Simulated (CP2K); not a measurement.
# C2HClFIn (SMILES C#[C][In]([F])[Cl]): revPBE-D3(BJ)/TZV2P-MOLOPT-PBE-GTH (core potential), part 2 of 2

CP2K 2026.2. The steps go on from the part before.

**3. The distorted shape, same level**

Input file molecule.xyz:

```xyz
6

C      1.119318    -0.045235     2.269623
C      0.469918    -0.265435     1.277523
In    -0.624782    -0.621235    -0.415877
F     -1.742582    -2.192135    -0.554877
Cl    -0.759200     1.049500    -2.880900
H      1.692518     0.146865     3.148723
```

Input file qs.inp:

```
&GLOBAL
   PROJECT qs
   RUN_TYPE ENERGY
   PRINT_LEVEL MEDIUM
&END GLOBAL

&FORCE_EVAL
   METHOD QS
   &DFT
      BASIS_SET_FILE_NAME BASIS_MOLOPT_UZH
      POTENTIAL_FILE_NAME POTENTIAL_UZH
      &QS
         METHOD GPW
         EPS_DEFAULT 1.0E-10
      &END QS
      &MGRID
         CUTOFF 400
         REL_CUTOFF 50
         NGRIDS 4
      &END MGRID
      &POISSON
         PERIODIC NONE
         POISSON_SOLVER MULTIPOLE
      &END POISSON
      &SCF
         SCF_GUESS ATOMIC
         EPS_SCF 1.0E-06
         MAX_SCF 100
         ADDED_MOS 3
         &DIAGONALIZATION
            ALGORITHM STANDARD
         &END DIAGONALIZATION
         &MIXING
            METHOD BROYDEN_MIXING
            ALPHA 0.3
            NBUFFER 8
         &END MIXING
      &END SCF
      &XC
         &XC_FUNCTIONAL
            &PBE
               PARAMETRIZATION REVPBE
            &END PBE
         &END XC_FUNCTIONAL
         &VDW_POTENTIAL
            POTENTIAL_TYPE PAIR_POTENTIAL
            &PAIR_POTENTIAL
               TYPE DFTD3(BJ)
               PARAMETER_FILE_NAME dftd3.dat
               REFERENCE_FUNCTIONAL revPBE
               R_CUTOFF 15
            &END PAIR_POTENTIAL
         &END VDW_POTENTIAL
      &END XC
      &PRINT
         &MOMENTS
            PERIODIC F
            REFERENCE COM
            MAX_MOMENT 1
         &END MOMENTS
         &MO ON
            ENERGIES T
            OCCUPATION_NUMBERS T
            NDIGITS 6
            &EACH
               QS_SCF 0
            &END EACH
            ADD_LAST NUMERIC
         &END MO
         &HIRSHFELD OFF
         &END HIRSHFELD
      &END PRINT
   &END DFT
   &SUBSYS
      &CELL
         ABC 10.4 10.2 13
         PERIODIC NONE
      &END CELL
      &TOPOLOGY
         COORD_FILE_NAME molecule.xyz
         COORD_FILE_FORMAT XYZ
         &CENTER_COORDINATES
         &END CENTER_COORDINATES
      &END TOPOLOGY
      &KIND C
         BASIS_SET TZV2P-MOLOPT-PBE-GTH-q4
         POTENTIAL GTH-PBE-q4
      &END KIND
      &KIND In
         BASIS_SET TZV2P-MOLOPT-PBE-GTH-q13
         POTENTIAL GTH-PBE-q13
      &END KIND
      &KIND F
         BASIS_SET TZV2P-MOLOPT-PBE-GTH-q7
         POTENTIAL GTH-PBE-q7
      &END KIND
      &KIND Cl
         BASIS_SET TZV2P-MOLOPT-PBE-GTH-q7
         POTENTIAL GTH-PBE-q7
      &END KIND
      &KIND H
         BASIS_SET TZV2P-MOLOPT-PBE-GTH-q1
         POTENTIAL GTH-PBE-q1
      &END KIND
   &END SUBSYS
&END FORCE_EVAL
```

Started as:

```console
$ OMP_NUM_THREADS=1 cp2k.psmp qs.inp > qs.out
```

What it wrote:

```text
CP2K| version string:                                       CP2K version 2026.2
 CP2K| Input file name                                                    qs.inp

 GLOBAL| Basis set file name                                    BASIS_MOLOPT_UZH
 GLOBAL| Potential file name                                       POTENTIAL_UZH
 GLOBAL| Coordinate file name                                       molecule.xyz
 GLOBAL| Method name                                                        CP2K
 GLOBAL| Project name                                                         qs
 GLOBAL| Run type                                                         ENERGY
 GLOBAL| FFT library                                                       FFTW3
 GLOBAL| Diagonalization library                                       ScaLAPACK
 GLOBAL| Global print level                                               MEDIUM
 GLOBAL| Total number of message passing processes                             1
 GLOBAL| Number of threads for this process                                    1
 GLOBAL| CPU model name                                                  UNKNOWN

 CELL| Volume [angstrom^3]:                                          1379.040000
 CELL| Vector a [angstrom]:      10.400     0.000     0.000   |a| =    10.400000
 CELL| Vector b [angstrom]:       0.000    10.200     0.000   |b| =    10.200000
 CELL| Vector c [angstrom]:       0.000     0.000    13.000   |c| =    13.000000
 CELL| Angle (b,c), alpha [degree]:                                    90.000000
 CELL| Angle (a,c), beta  [degree]:                                    90.000000
 CELL| Angle (a,b), gamma [degree]:                                    90.000000
 CELL| Numerically orthorhombic:                                             YES
 CELL| Periodicity                                                          NONE

 GENERATE|  Preliminary Number of Bonds generated:                             0
 GENERATE|  Achieved consistency in connectivity generation.

 PW_GRID| Information for grid number                                          1
 PW_GRID| Cutoff [a.u.]                                                     18.8
 PW_GRID| spherical cutoff:                                                   NO
 PW_GRID|   Bounds   1              0      49                Points:          50
 PW_GRID|   Bounds   2              0      49                Points:          50
 PW_GRID|   Bounds   3              0      49                Points:          50
 PW_GRID| Volume element (a.u.^3)  0.7445E-01     Volume (a.u.^3)      9306.2233
 PW_GRID| Grid span                                                    HALFSPACE

 DFT| Spin restricted Kohn-Sham (RKS) calculation                            RKS
 DFT| Multiplicity                                                             1
 DFT| Number of spin states                                                    1
 DFT| Charge                                                                   0
 DFT| Self-interaction correction (SIC)                                       NO
 DFT| Cutoffs: density                                              1.000000E-10
 DFT|          gradient                                             1.000000E-10
 DFT|          tau                                                  1.000000E-10
 DFT|          cutoff_smoothing_range                               0.000000E+00
 DFT| XC density smoothing                                                  NONE
 DFT| XC derivatives                                                          PW

 FUNCTIONAL| PBE:

 vdW POTENTIAL|                                                   Pair Potential
 vdW POTENTIAL|          DFT-D3 (Version 3.1)
 vdW POTENTIAL|          Potential Form: S. Grimme et al, JCP 132: 154104 (2010)
 vdW POTENTIAL|          BJ Damping: S. Grimme et al, JCC 32: 1456 (2011)
 vdW POTENTIAL|          Cutoff Radius [Bohr]:                             28.35
 vdW POTENTIAL|          s6 Scaling Factor:                               1.0000
 vdW POTENTIAL|          a1 Damping Factor:                               0.5238
 vdW POTENTIAL|          s8 Scaling Factor:                               2.3550
 vdW POTENTIAL|          a2 Damping Factor:                               3.5016
 vdW POTENTIAL|          Cutoff for CN calculation:                   0.1000E-05

 QS| Method:                                                                 GPW
 QS| Density plane wave grid type                        NON-SPHERICAL FULLSPACE
 QS| Number of grid levels:                                                    4
 QS| Density cutoff [a.u.]:                                                200.0
 QS| Multi grid cutoff [a.u.]: 1) grid level                               200.0
 QS|                           2) grid level                                66.7
 QS|                           3) grid level                                22.2
 QS|                           4) grid level                                 7.4
 QS| Grid level progression factor:                                          3.0
 QS| Relative density cutoff [a.u.]:                                        25.0
 QS| Interaction thresholds: eps_pgf_orb:                                1.0E-05
 QS|                         eps_filter_matrix:                          0.0E+00
 QS|                         eps_core_charge:                            1.0E-12
 QS|                         eps_rho_gspace:                             1.0E-10
 QS|                         eps_rho_rspace:                             1.0E-10
 QS|                         eps_gvg_rspace:                             1.0E-05
 QS|                         eps_ppl:                                    1.0E-02
[... 212 lines left out ...]
 Energy components [Hartree]           Total Energy ::           -5.282044589276
[... 1 line left out ...]
                                     Kinetic Energy ::            3.394620915655
[... 2 lines left out ...]
                                        Core Energy ::           -8.294411848339
[... 1 line left out ...]
                                     Coulomb Energy ::            4.390815230518
[... 1 line left out ...]
                       Local Pseudopotential Energy ::          -12.387857835263
[... 23 lines left out ...]
                  Iteration          Convergence                     Energy [au]
[... 8 lines left out ...]
                                        Band Energy ::           -7.152274717691
[... 1 line left out ...]
                                   Potential Energy ::         -100.055189622465
[... 2 lines left out ...]
                                          XC Energy ::           -7.173393576433
[... 1 line left out ...]
                       Total Pseudopotential Energy ::         -144.044841649533
[... 1 line left out ...]
                    Nonlocal Pseudopotential Energy ::          -21.916564917743
[... 32 lines left out ...]
 Energy components [Hartree]           Total Energy ::          -23.937036768126
[... 1 line left out ...]
                                     Kinetic Energy ::           18.798322236864
[... 2 lines left out ...]
                                        Core Energy ::          -40.720246002655
[... 1 line left out ...]
                                     Coulomb Energy ::           21.145448530316
[... 1 line left out ...]
                       Local Pseudopotential Energy ::          -61.256534641163
[... 22 lines left out ...]
                  Iteration          Convergence                     Energy [au]
[... 8 lines left out ...]
                                        Band Energy ::           -2.980459630123
[... 1 line left out ...]
                                   Potential Energy ::          -20.336817771779
[... 2 lines left out ...]
                                          XC Energy ::           -2.740744659353
[... 1 line left out ...]
                       Total Pseudopotential Energy ::          -30.289780942398
[... 1 line left out ...]
                    Nonlocal Pseudopotential Energy ::            3.128531142726
[... 27 lines left out ...]
 Energy components [Hartree]           Total Energy ::           -0.424114007691
[... 1 line left out ...]
                                     Kinetic Energy ::            0.462903625467
[... 2 lines left out ...]
                                        Core Energy ::           -0.479182004469
[... 1 line left out ...]
                                     Coulomb Energy ::            0.299515837225
[... 1 line left out ...]
                       Local Pseudopotential Energy ::           -0.960851778720
[... 21 lines left out ...]
  Step     Update method      Time    Convergence         Total energy    Change
[... 3 lines left out ...]
  Decoupling Energy:                                               0.0000760536
[... 3 lines left out ...]
  Decoupling Energy:                                               0.0002040758
[... 3 lines left out ...]
  Decoupling Energy:                                               0.0003334984
[... 3 lines left out ...]
  Decoupling Energy:                                               0.0004413495
[... 3 lines left out ...]
  Decoupling Energy:                                               0.0005113827
[... 3 lines left out ...]
  Decoupling Energy:                                               0.0005206107
[... 3 lines left out ...]
  Decoupling Energy:                                               0.0005215880
[... 3 lines left out ...]
  Decoupling Energy:                                               0.0005216089
[... 3 lines left out ...]
  Decoupling Energy:                                               0.0005218026
[... 3 lines left out ...]
  Decoupling Energy:                                               0.0005219000
[... 3 lines left out ...]
  Decoupling Energy:                                               0.0005219147
[... 3 lines left out ...]
  Decoupling Energy:                                               0.0005218876
[... 3 lines left out ...]
  Decoupling Energy:                                               0.0005218755
[... 2 lines left out ...]
  *** SCF run converged in    26 steps ***

  Electronic density on regular grids:        -36.0000000219       -0.0000000219
  Core density on regular grids:               35.9999999973       -0.0000000027
  Total charge density on r-space grids:       -0.0000000247
  Total charge density g-space grids:          -0.0000000247

  Overlap energy of the core charge distribution:               0.00001420063776
  Self energy of the core charge distribution:               -216.08695236006216
  Core Hamiltonian energy:                                     62.60886774409536
  Hartree energy:                                              64.74588203357811
  Exchange-correlation energy:                                -18.76316845481622
  Dispersion energy:                                           -0.00943295348538

  Total energy:                                              -107.50478979005251

 MO| EIGENVALUES AND OCCUPATION NUMBERS
 MO|
 MO|  Index      Eigenvalue [a.u.]        Eigenvalue [eV]             Occupation
 MO|      1              -1.048506             -28.531299               2.000000
 MO|      2              -0.779651             -21.215392               2.000000
 MO|      3              -0.769391             -20.936187               2.000000
[... 17 lines of this table left out ...]
 MO|     21              -0.069524              -1.891833               0.000000
 MO| Sum:                                                              36.000000
 MO| E(Fermi):           -0.245841 a.u.         -6.689681 eV
 MO| Band gap:            0.077097 a.u.          2.097929 eV

 !-----------------------------------------------------------------------------!
                     Mulliken Population Analysis

 #  Atom  Element  Kind  Atomic population                           Net charge
       1     C        1          4.134272                             -0.134272
       2     C        1          4.138949                             -0.138949
       3     In       2         11.909857                              1.090143
       4     F        3          7.480864                             -0.480864
       5     Cl       4          7.410827                             -0.410827
       6     H        5          0.925231                              0.074769
 # Total charge                             36.000000                 -0.000000

 !-----------------------------------------------------------------------------!

 ELECTRIC/MAGNETIC MOMENTS
  Reference Point [Bohr]              8.79465102      9.94547441     10.91508143
  Charges
    Electronic=    -36.00000000    Core=    36.00000000    Total=     0.00000000
  Dipoles are based on the traditional operator.
  Dipole moment [Debye]
    X=  0.2114197E+01 Y= -0.4026285E+00 Z=  0.4703827E+01  Total=      5.1728066

 ENERGY| Total FORCE_EVAL ( QS ) energy [hartree]           -107.504789790052513

 MEMORY| Estimated peak process memory [MiB]                                1794

 -------------------------------------------------------------------------------
 ----                             MULTIGRID INFO                            ----
 -------------------------------------------------------------------------------
 count for grid        1:          86534          cutoff [a.u.]          200.00
 count for grid        2:          64534          cutoff [a.u.]           66.67
 count for grid        3:          34824          cutoff [a.u.]           22.22
 count for grid        4:          12569          cutoff [a.u.]            7.41
 total gridlevel count  :         198461

 -------------------------------------------------------------------------------
 -                                                                             -
 -                                T I M I N G                                  -
 -                                                                             -
 -------------------------------------------------------------------------------
 SUBROUTINE                       CALLS  ASD         SELF TIME        TOTAL TIME
                                MAXIMUM       AVERAGE  MAXIMUM  AVERAGE  MAXIMUM
 CP2K                                 1  1.0    0.166    0.166   44.513   44.513
 qs_energies                          1  2.0    0.000    0.000   43.685   43.685
 scf_env_do_scf                       1  3.0    0.000    0.000   43.040   43.040
 scf_env_do_scf_inner_loop           26  4.0    0.002    0.002   43.040   43.040
 qs_ks_update_qs_env                 26  5.0    0.000    0.000   31.463   31.463
 rebuild_ks_matrix                   26  6.0    0.000    0.000   31.461   31.461
 qs_ks_build_kohn_sham_matrix        26  7.0    0.003    0.003   31.461   31.461
 qs_vxc_create                       26  8.0    0.000    0.000   24.772   24.772
 xc_vxc_pw_create                    26  9.0    0.279    0.279   24.772   24.772
 fft_wrap_pw1pw2                    473 10.1    0.007    0.007   22.777   22.777
 fft_wrap_pw1pw2_200                314 11.4    3.165    3.165   22.140   22.140
 xc_rho_set_and_dset_create          26 10.0    0.190    0.190   15.311   15.311
 xc_pw_derive                       156 11.0    0.001    0.001   12.297   12.297
 fft3d_s                            474 12.1   10.944   10.944   10.952   10.952
 xc_functional_eval                  26 11.0    0.000    0.000   10.084   10.084
 -------------------------------------------------------------------------------

 -------------------------------------------------------------------------------
```

Run time: 45 s. Hardware: 1 thread of Arm Neoverse V2, shared host; peak memory 1.8 GiB.

**4. What came out**

This closing draws on all 2 parts.

Level: revPBE-D3(BJ)/TZV2P-MOLOPT-PBE-GTH (core potential).

| quantity | value |
| --- | --- |
| first shape: total energy | -107.54844 Eh |
| first shape: dipole moment | 3.13 D |
| first shape: HOMO energy | -7.63 eV |
| first shape: LUMO energy | -2.75 eV |
| first shape: HOMO–LUMO gap | 4.88 eV |
| first shape: dispersion energy | -26.26 kJ/mol |
| distorted shape: total energy | -107.50479 Eh |
| distorted shape: dipole moment | 5.17 D |
| distorted shape: HOMO energy | -6.69 eV |
| distorted shape: LUMO energy | -4.59 eV |
| distorted shape: HOMO–LUMO gap | 2.10 eV |
| distorted shape: dispersion energy | -24.77 kJ/mol |
| energy change with the In3–Cl5 bond stretched from 2.293 to 2.981 Å | 1.188 eV |

With the In3–Cl5 bond stretched from 2.293 to 2.981 Å the energy rises by 1.19 eV (27 kcal/mol). The first shape isn't relaxed at this level, so the change isn't measured from a minimum.
